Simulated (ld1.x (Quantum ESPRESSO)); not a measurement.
# Antimony: generating and testing a PAW potential

Do these settings give a usable potential? It is generated, then checked for transferability, scattering, ghosts and hardness.

Program: ld1.x (Quantum ESPRESSO) 7.5. Reference atom: PBEsol, scalar-relativistic, spherical and spin-unpolarised. All values are calculated.

### 1 Starting point

Typed settings, in words:

```
element                 : antimony (Sb, Z = 51)
type                    : PAW
frozen core             : [Kr]
valence charge          : 15
reference configuration : 4d10 5s2 5p1 (charge +2)
partial waves           : 5s (bound): rcut 1.55, rcutus 2.00 bohr; 5s channel at -1.8 Ry: rcut 1.55, rcutus 2.00 bohr; 5p (bound): rcut 2.15, rcutus 2.50 bohr; 5p channel at 3.1 Ry: rcut 2.15, rcutus 2.50 bohr; 4d (bound): rcut 0.70, rcutus 0.95 bohr; 4d channel at 0.7 Ry: rcut 0.70, rcutus 0.95 bohr
local potential         : all-electron potential smoothed inside 0.70 bohr (lloc = -1)
core correction         : a·sin(br)/r model core inside 0.45 bohr
augmentation charge     : PSQ, inside the norm-conserving radii
```

### 2 The generation run

Input file Sb.in:

```
 &input
   title='Sb', zed=51., rel=1, dft='PBESOL', iswitch=3,
   config='[Kr] 4d10 5s2 5p1',
   nld=3, rlderiv=2.70, eminld=-6.0, emaxld=5.0, deld=0.02
 /
 &inputp
   pseudotype=3, lpaw=.true., tm=.true., lloc=-1, rcloc=0.70,
   nlcc=.true., rcore=0.45,
   which_augfun='PSQ', rmatch_augfun_nc=.true.,
   file_pseudopw='Sb.UPF', file_wfcaegen='ae.wfc', file_wfcncgen='nc.wfc', file_beta='beta', file_chi='chi', file_wfcusgen='us.wfc'
 /
6
5S  1  0   2.00   0.00  1.55  2.00  0.0
5S  1  0   0.00  -1.80  1.55  2.00  0.0
5P  2  1   1.00   0.00  2.15  2.50  0.0
5P  2  1   0.00   3.10  2.15  2.50  0.0
4D  3  2  10.00   0.00  0.70  0.95  0.0
4D  3  2   0.00   0.70  0.70  0.95  0.0
 &test
   configts(1)='4d10 5s2 5p1'
 /
```

The run is started by

```console
$ ld1.x < Sb.in > Sb.out
```

Output in Sb.out (without the banner and most projector matrices):

```text
     Program LD1 v.7.5
     --------------------------- All-electron run ----------------------------

     Sb
     scalar relativistic calculation

     atomic number is 51.00
     dft =PBESOL   lsd =0 sic =0 latt =0  beta=0.20 tr2=1.0E-14
     Exchange-correlation= PBESOL
                           (   1   4  10   8   0   0   0)
     mesh =1243 r(mesh) =  98.80758 a.u. xmin = -7.00 dx = 0.01250
     1 Ry =  13.60569312 eV, c = 137.03599908

     n l     nl                  e(Ry)          e(Ha)          e(eV)
     1 0     1S 1( 2.00)     -2227.6626     -1113.8313    -30308.8932
     2 0     2S 1( 2.00)      -340.1618      -170.0809     -4628.1377
     2 1     2P 1( 6.00)      -305.5696      -152.7848     -4157.4858
     3 0     3S 1( 2.00)       -67.7676       -33.8838      -922.0246
     3 1     3P 1( 6.00)       -56.4930       -28.2465      -768.6263
     4 0     4S 1( 2.00)       -12.2815        -6.1408      -167.0989
     4 1     4P 1( 6.00)        -8.8271        -4.4135      -120.0987
     3 2     3D 1(10.00)       -39.2769       -19.6384      -534.3893
     4 2     4D 1(10.00)        -3.8098        -1.9049       -51.8349
     5 0     5S 1( 2.00)        -2.1686        -1.0843       -29.5057
     5 1     5P 1( 1.00)        -1.4793        -0.7396       -20.1268

     final scf error:  4.9E-15 reached in  23 iterations

     Etot =  -12955.469481 Ry,   -6477.734741 Ha, -176268.142026 eV

     Ekin =   13549.410382 Ry,    6774.705191 Ha,  184349.119660 eV
     Encl =  -31274.076128 Ry,  -15637.038064 Ha, -425505.482498 eV
     Eh   =    5102.687770 Ry,    2551.343885 Ha,   69425.603904 eV
     Exc  =    -333.491506 Ry,    -166.745753 Ha,   -4537.383092 eV

     normalization and overlap integrals

     s(1S/1S) =  1.000000  <r> =   0.0284  <r2> =    0.0011  r(max) =   0.0184
     s(2S/2S) =  1.000000  <r> =   0.1227  <r2> =    0.0177  r(max) =   0.1034
     s(2P/2P) =  1.000000  <r> =   0.1071  <r2> =    0.0140  r(max) =   0.0826
     s(3S/3S) =  1.000000  <r> =   0.3307  <r2> =    0.1251  r(max) =   0.2991
     s(3P/3P) =  1.000000  <r> =   0.3289  <r2> =    0.1255  r(max) =   0.2918
     s(4S/4S) =  1.000000  <r> =   0.7907  <r2> =    0.7071  r(max) =   0.7266
     s(4P/4P) =  1.000000  <r> =   0.8521  <r2> =    0.8289  r(max) =   0.7639
     s(3D/3D) =  1.000000  <r> =   0.3055  <r2> =    0.1107  r(max) =   0.2449
     s(4D/4D) =  1.000000  <r> =   1.0256  <r2> =    1.2399  r(max) =   0.8442
     s(5S/5S) =  1.000000  <r> =   2.0840  <r2> =    4.8856  r(max) =   1.8325
     s(5P/5P) =  1.000000  <r> =   2.4859  <r2> =    6.9841  r(max) =   2.1558

     ------------------------ End of All-electron run ------------------------

     --------------------- Generating PAW atomic setup --------------------

      Generating local potential from pseudized AE potential:
      Matching radius rcloc =   0.7000

      Local pseudo, rcloc= 0.700 Estimated cut-off energy=    49.52 Ry

      Computing core charge for nlcc:

       r > 0.45 : true rho core
       r < 0.45 : rho core = a sin(br)/r    a= 104.23  b=   5.64

      Integrated core pseudo-charge :  18.64
      Wfc-us  5S rcutus= 2.000  Estimated cut-off energy=    11.52 Ry
      Wfc-us  5S rcutus= 2.000  Estimated cut-off energy=    12.11 Ry
      Wfc-us  5P rcutus= 2.505  Estimated cut-off energy=    12.37 Ry
      Wfc-us  5P rcutus= 2.505  Estimated cut-off energy=    25.52 Ry
      Wfc-us  4D rcutus= 0.945  Estimated cut-off energy=   126.19 Ry
      Wfc-us  4D rcutus= 0.945  Estimated cut-off energy=   137.95 Ry

     Required augmentation: PSQ   radius:    2.500000

     Q pseudized with Bessel functions
     Expected ecutrho=     780.8259 due to l1=  2   l2=  2

     Estimated PAW energy = -468.062145 Ryd

     The PAW screened D coefficients
     4.59397     3.43201     0.00000     0.00000     0.00000     0.00000
     3.43201     2.56442     0.00000     0.00000     0.00000     0.00000
     0.00000     0.00000     1.82643     1.78564     0.00000     0.00000
     0.00000     0.00000     1.78564     2.19234     0.00000     0.00000
     0.00000     0.00000     0.00000     0.00000     3.01718     2.43502
     0.00000     0.00000     0.00000     0.00000     2.43502     1.99412

     The PAW descreened D coefficients (US)
     4.32165     3.14948     0.00000     0.00000     0.00000     0.00000
     3.14948     2.29391     0.00000     0.00000     0.00000     0.00000
     0.00000     0.00000     0.97038    -1.53325     0.00000     0.00000
     0.00000     0.00000    -1.53325   -20.13711     0.00000     0.00000
     0.00000     0.00000     0.00000     0.00000     3.58795     2.82781
     0.00000     0.00000     0.00000     0.00000     2.82781     2.26262

     ------------------- End of pseudopotential generation -------------------

     [... the all-electron block is printed once more ...]


     Computing logarithmic derivative in   2.71677
     Computing logarithmic derivative in   2.71677
     Computing the partial wave expansion
     R is outside the sphere for l=    0 j= 0.00
     R is outside the sphere for l=    0 j= 0.00
     R is outside the sphere for l=    1 j= 0.00
     R is outside the sphere for l=    1 j= 0.00
     R is outside the sphere for l=    2 j= 0.00
     R is outside the sphere for l=    2 j= 0.00

     ---------------------- Testing the pseudopotential ----------------------

     Sb
     scalar relativistic calculation

     atomic number is 51.00   valence charge is 15.00
     dft = SLA  PW   PSX  PSC   lsd =0 sic =0 latt =0  beta=0.20 tr2=1.0E-14
     mesh =1243 r(mesh) =  98.80758 xmin = -7.00 dx = 0.01250

     n l     nl             e AE (Ry)        e PS (Ry)    De AE-PS (Ry)
     3 2     4D   1(10.00)       -3.80979       -3.80985        0.00006
     1 0     5S   1( 2.00)       -2.16863       -2.16864        0.00001
     2 1     5P   1( 1.00)       -1.47929       -1.47930        0.00000

     eps = 1.3E-15  iter =  4

     Etot =  -12955.469481 Ry,   -6477.734741 Ha, -176268.142026 eV
     Etotps =  -468.062490 Ry,    -234.031245 Ha,   -6368.314604 eV

     Ekin =     292.788109 Ry,     146.394054 Ha,    3983.585158 eV
     Encl =    -549.345667 Ry,    -274.672834 Ha,   -7474.228565 eV
     Ehrt =     121.986482 Ry,      60.993241 Ha,    1659.710634 eV
     Ecxc =    -333.491414 Ry,    -166.745707 Ha,   -4537.381831 eV
     (Ecc =     -59.837040 Ry,     -29.918520 Ha,    -814.124402 eV)

     ---------------------- End of pseudopotential test ----------------------
```

It took 2.6 s on 1 thread of Intel Xeon 6975P-C, shared host. This counts the later configuration tests of the new file too.

Partial waves on a coarse radial grid (AE all-electron, PS pseudo):

| r (bohr) | 4d AE | 4d PS |
| --- | --- | --- |
| 0.125 | -0.4371 | 0.0225 |
| 0.250 | -0.4970 | 0.1567 |
| 0.375 | -0.0036 | 0.4205 |
| 0.500 | 0.5245 | 0.7271 |
| 0.625 | 0.8781 | 0.9612 |
| 0.750 | 1.0440 | 1.0687 |
| 0.875 | 1.0735 | 1.0751 |
| 1.000 | 1.0213 | 1.0213 |
| 1.125 | 0.9278 | 0.9278 |
| 1.250 | 0.8183 | 0.8183 |
| 1.375 | 0.7077 | 0.7077 |
| 1.500 | 0.6037 | 0.6037 |
| 1.625 | 0.5099 | 0.5099 |
| 1.750 | 0.4276 | 0.4276 |
| 1.875 | 0.3565 | 0.3565 |
| 2.000 | 0.2958 | 0.2958 |
| 2.125 | 0.2446 | 0.2446 |
| 2.250 | 0.2016 | 0.2016 |
| 2.375 | 0.1656 | 0.1656 |
| 2.500 | 0.1357 | 0.1357 |
| 2.625 | 0.1110 | 0.1110 |
| 2.750 | 0.0905 | 0.0905 |
| 2.875 | 0.0737 | 0.0737 |
| 3.000 | 0.0599 | 0.0599 |
| 3.125 | 0.0486 | 0.0486 |
| 3.250 | 0.0394 | 0.0394 |

### 3 Transferability test

Input file Sb.test.in:

```
 &input
   title='Sb', zed=51., rel=1, dft='PBESOL', iswitch=2,
   config='[Kr] 4d10 5s2 5p1'
 /
 &test
   file_pseudo='Sb.UPF', nconf=8,
   configts(1)='4d10 5s2 5p1',
   configts(2)='4d10 5s2 5p3',
   configts(3)='4d10 5s2 5p2',
   configts(4)='4d10 5s2 5p0',
   configts(5)='4d10 5s2 5p2.5',
   configts(6)='4d10 5s1 5p0',
   configts(7)='4d10 5s1 5p3',
   configts(8)='4d10 5s2 5p3.3'
 /
```

The run is started by

```console
$ ld1.x < Sb.test.in > Sb.test.out
```

Sb.test.out, the pseudopotential blocks:

```text
     ---------------------- Testing the pseudopotential ----------------------

     Sb
     scalar relativistic calculation

     atomic number is 51.00   valence charge is 15.00
     dft =SLA  PW   PSX  PSC   lsd =0 sic =0 latt =0  beta=0.20 tr2=1.0E-14
     mesh =1243 r(mesh) =  98.80758 xmin = -7.00 dx = 0.01250

     n l     nl             e AE (Ry)        e PS (Ry)    De AE-PS (Ry)
     3 2     4D   1(10.00)       -3.80979       -3.80985        0.00006
     1 0     5S   1( 2.00)       -2.16863       -2.16864        0.00001
     2 1     5P   1( 1.00)       -1.47929       -1.47930        0.00000

     eps = 1.2E-15  iter =  4

     Etot =  -12955.469481 Ry,   -6477.734741 Ha, -176268.142026 eV
     Etotps =  -468.062490 Ry,    -234.031245 Ha,   -6368.314605 eV

     Ekin =     292.788109 Ry,     146.394054 Ha,    3983.585158 eV
     Encl =    -549.345667 Ry,    -274.672834 Ha,   -7474.228565 eV
     Ehrt =     121.986482 Ry,      60.993241 Ha,    1659.710634 eV
     Ecxc =    -333.491414 Ry,    -166.745707 Ha,   -4537.381831 eV
     (Ecc =     -59.837040 Ry,     -29.918520 Ha,    -814.124402 eV)

     ---------------------- End of pseudopotential test ----------------------

     ---------------------- Testing the pseudopotential ----------------------

     Sb
     [...]
     n l     nl             e AE (Ry)        e PS (Ry)    De AE-PS (Ry)
     3 2     4D   1(10.00)       -2.45853       -2.45833       -0.00020
     1 0     5S   1( 2.00)       -0.94636       -0.94652        0.00016
     2 1     5P   1( 3.00)       -0.35604       -0.35629        0.00025

     eps = 6.1E-15  iter = 17

     Etot =  -12957.259597 Ry,   -6478.629799 Ha, -176292.497798 eV
     Etotps =  -469.853313 Ry,    -234.926657 Ha,   -6392.679995 eV
     dEtot_ae =      -1.790116 Ry
     dEtot_ps =      -1.790823 Ry,   Delta E=       0.000707 Ry

     [...]
     ---------------------- End of pseudopotential test ----------------------

     ---------------------- Testing the pseudopotential ----------------------

     Sb
     [...]
     n l     nl             e AE (Ry)        e PS (Ry)    De AE-PS (Ry)
     3 2     4D   1(10.00)       -3.08460       -3.08430       -0.00030
     1 0     5S   1( 2.00)       -1.52208       -1.52215        0.00007
     2 1     5P   1( 2.00)       -0.88420       -0.88433        0.00013

     eps = 1.1E-15  iter = 14

     Etot =  -12956.646314 Ry,   -6478.323157 Ha, -176284.153655 eV
     Etotps =  -469.239683 Ry,    -234.619841 Ha,   -6384.331124 eV
     dEtot_ae =      -1.176833 Ry
     dEtot_ps =      -1.177192 Ry,   Delta E=       0.000359 Ry

     [...]
     ---------------------- End of pseudopotential test ----------------------

     ---------------------- Testing the pseudopotential ----------------------

     Sb
     [...]
     n l     nl             e AE (Ry)        e PS (Ry)    De AE-PS (Ry)
     3 2     4D   1(10.00)       -4.61309       -4.61464        0.00155
     1 0     5S   1( 2.00)       -2.86490       -2.86521        0.00031
     2 1     5P   1( 0.00)       -2.12153       -2.12174        0.00021

     eps = 7.1E-15  iter = 13

     Etot =  -12953.672829 Ry,   -6476.836415 Ha, -176243.697331 eV
     Etotps =  -466.265252 Ry,    -233.132626 Ha,   -6343.861937 eV
     dEtot_ae =       1.796652 Ry
     dEtot_ps =       1.797238 Ry,   Delta E=      -0.000586 Ry

     [...]
     ---------------------- End of pseudopotential test ----------------------

     ---------------------- Testing the pseudopotential ----------------------

     Sb
     [...]
     n l     nl             e AE (Ry)        e PS (Ry)    De AE-PS (Ry)
     3 2     4D   1(10.00)       -2.75725       -2.75699       -0.00027
     1 0     5S   1( 2.00)       -1.22354       -1.22367        0.00013
     2 1     5P   1( 2.50)       -0.61010       -0.61031        0.00021

     eps = 6.8E-15  iter = 18

     Etot =  -12957.019049 Ry,   -6478.509524 Ha, -176289.224964 eV
     Etotps =  -469.612591 Ry,    -234.806296 Ha,   -6389.404801 eV
     dEtot_ae =      -1.549567 Ry
     dEtot_ps =      -1.550101 Ry,   Delta E=       0.000533 Ry

     [...]
     ---------------------- End of pseudopotential test ----------------------

     ---------------------- Testing the pseudopotential ----------------------

     Sb
     [...]
     n l     nl             e AE (Ry)        e PS (Ry)    De AE-PS (Ry)
     3 2     4D   1(10.00)       -5.57617       -5.58199        0.00582  !
     1 0     5S   1( 1.00)       -3.65792       -3.65934        0.00141
     2 1     5P   1( 0.00)       -2.85384       -2.85508        0.00125

     eps = 3.3E-15  iter = 15

     Etot =  -12950.414452 Ry,   -6475.207226 Ha, -176199.364848 eV
     Etotps =  -463.005475 Ry,    -231.502738 Ha,   -6299.510409 eV
     dEtot_ae =       5.055029 Ry
     dEtot_ps =       5.057015 Ry,   Delta E=      -0.001986 Ry

     [...]
     ---------------------- End of pseudopotential test ----------------------

     ---------------------- Testing the pseudopotential ----------------------

     Sb
     [...]
     n l     nl             e AE (Ry)        e PS (Ry)    De AE-PS (Ry)
     3 2     4D   1(10.00)       -3.18822       -3.18851        0.00029
     1 0     5S   1( 1.00)       -1.58275       -1.58287        0.00012
     2 1     5P   1( 3.00)       -0.93236       -0.93253        0.00016

     eps = 1.4E-15  iter = 18

     Etot =  -12956.002182 Ry,   -6478.001091 Ha, -176275.389787 eV
     Etotps =  -468.595611 Ry,    -234.297806 Ha,   -6375.568088 eV
     dEtot_ae =      -0.532701 Ry
     dEtot_ps =      -0.533121 Ry,   Delta E=       0.000421 Ry

     [...]
     ---------------------- End of pseudopotential test ----------------------

     ---------------------- Testing the pseudopotential ----------------------

     Sb
     [...]
     n l     nl             e AE (Ry)        e PS (Ry)    De AE-PS (Ry)
     3 2     4D   1(10.00)       -2.29565       -2.29547       -0.00018
     1 0     5S   1( 2.00)       -0.79277       -0.79293        0.00015
     2 1     5P   1( 3.30)       -0.21537       -0.21563        0.00025

     eps = 4.0E-15  iter = 15

     Etot =  -12957.345042 Ry,   -6478.672521 Ha, -176293.660328 eV
     Etotps =  -469.938856 Ry,    -234.969428 Ha,   -6393.843865 eV
     dEtot_ae =      -1.875561 Ry
     dEtot_ps =      -1.876366 Ry,   Delta E=       0.000805 Ry

     [...]
     ---------------------- End of pseudopotential test ----------------------
```

Excitation and ionisation energies from 4d10 5s2 5p1, with the error of the potential.

| valence configuration | charge | ΔE all-electron (eV) | error AE − PS (meV) |
| --- | --- | --- | --- |
| 4d10 5s2 5p3 | 0 | -24.356 | +9.6 |
| 4d10 5s2 5p2 | +1 | -16.012 | +4.9 |
| 4d10 5s2 5p0 | +3 | 24.445 | -8.0 |
| 4d10 5s2 5p2.5 | +0.5 | -21.083 | +7.3 |
| 4d10 5s1 5p0 | +4 | 68.777 | -27 |
| 4d10 5s1 5p3 | +1 | -7.248 | +5.7 |
| 4d10 5s2 5p3.3 | -0.3 | -25.518 | +11 |

### 4 Does it scatter like the atom?

Taken from the files of the generation run. The phase is arctan(r·u′/u) with u = r·R, unwrapped, with energies in Ry. A pole is an energy at which the radial function vanishes at the test radius. The pseudo phase is shifted by a multiple of π to meet the all-electron one at the reference energy. Levels narrower than the energy grid can be missing from the poles. Left out: s, where the overlap operator is not positive , so their phases aren't trusted. The last column is the largest difference on the grid between −1 and +1 Ry.

| channel | radius (bohr) | reference (Ry) | poles AE | poles PS | window around the reference with phases within 0.05 rad (Ry) | largest difference near zero (rad) |
| --- | --- | --- | --- | --- | --- | --- |
| p | 2.72 | -1.48 | -0.09 | -0.10 | the whole range | 0.002 |
| d | 2.72 | -3.81 | -3.78, 2.07 | -3.78, 2.07 | the whole range | 0.000 |

Phases (rad) along the scan:

| E (Ry) | p AE | p PS | d AE | d PS |
| --- | --- | --- | --- | --- |
| -6.00 | 1.387 | 1.386 | 1.399 | 1.399 |
| -5.48 | 1.373 | 1.373 | 1.388 | 1.388 |
| -4.96 | 1.356 | 1.355 | 1.373 | 1.373 |
| -4.44 | 1.333 | 1.332 | 1.349 | 1.349 |
| -3.92 | 1.301 | 1.300 | 1.190 | 1.190 |
| -3.40 | 1.252 | 1.251 | -1.778 | -1.778 |
| -2.88 | 1.165 | 1.164 | -1.825 | -1.825 |
| -2.36 | 0.964 | 0.963 | -1.874 | -1.874 |
| -1.84 | 0.213 | 0.212 | -1.946 | -1.946 |
| -1.32 | -1.052 | -1.052 | -2.078 | -2.078 |
| -0.80 | -1.407 | -1.408 | -2.401 | -2.401 |
| -0.28 | -1.539 | -1.540 | -3.354 | -3.353 |
| 0.24 | -1.615 | -1.617 | -4.204 | -4.203 |
| 0.76 | -1.676 | -1.678 | -4.486 | -4.486 |
| 1.28 | -1.737 | -1.739 | -4.610 | -4.610 |
| 1.80 | -1.815 | -1.817 | -4.684 | -4.684 |
| 2.32 | -1.943 | -1.946 | -4.737 | -4.737 |
| 2.84 | -2.237 | -2.238 | -4.784 | -4.784 |
| 3.36 | -3.142 | -3.145 | -4.832 | -4.832 |
| 3.88 | -4.080 | -4.095 | -4.891 | -4.891 |
| 4.40 | -4.384 | -4.403 | -4.981 | -4.981 |
| 4.92 | -4.510 | -4.535 | -5.161 | -5.162 |

### 5 Cutoff and ghost test in a Bessel basis

A separate test, outside the generator: the pseudo-atom's Hamiltonian at the reference potential is diagonalised in spherical Bessel functions j_l(qr) that vanish at 20 bohr, with q² up to the cutoff.

No cutoffs are read. The overlap operator is not positive in s (lowest eigenvalue -0.176), so the test is not defined there. Ghost test: ghost state, bound below the all-electron valence or empty levels of the same l: p at -697.6 eV (s not tested).

### 6 Summary of results

```
                                                quantity                      value
                                                 cutoffs             not determined
                                            bound ghosts            p at -697.61 eV
                            largest test error (AE − PS)  -27 meV, for 4d10 5s1 5p0
largest phase difference near zero energy, channels read                  0.002 rad
         lowest eigenvalue of the overlap (Bessel basis)                 -0.176 (s)
               density cutoff estimated by the generator                     781 Ry
```

In words: It has a bound ghost (p), a state that the atom doesn't have, and that rules the file out. The overlap operator is not positive definite in s, so a plane-wave run would break down once the basis is large enough. The worst unpolarised test, 4d10 5s1 5p0, is off by 27 meV on 68.8 eV; by total energies transferability rates as fair. That test lies far up in energy; among those under 40 eV, nearer to bonding, the largest error is 11 meV. No cutoffs are read. Near zero energy the phases of the channels with partial waves that could be evaluated agree within 0.002 rad. All of this concerns the isolated atom, not yet a solid.
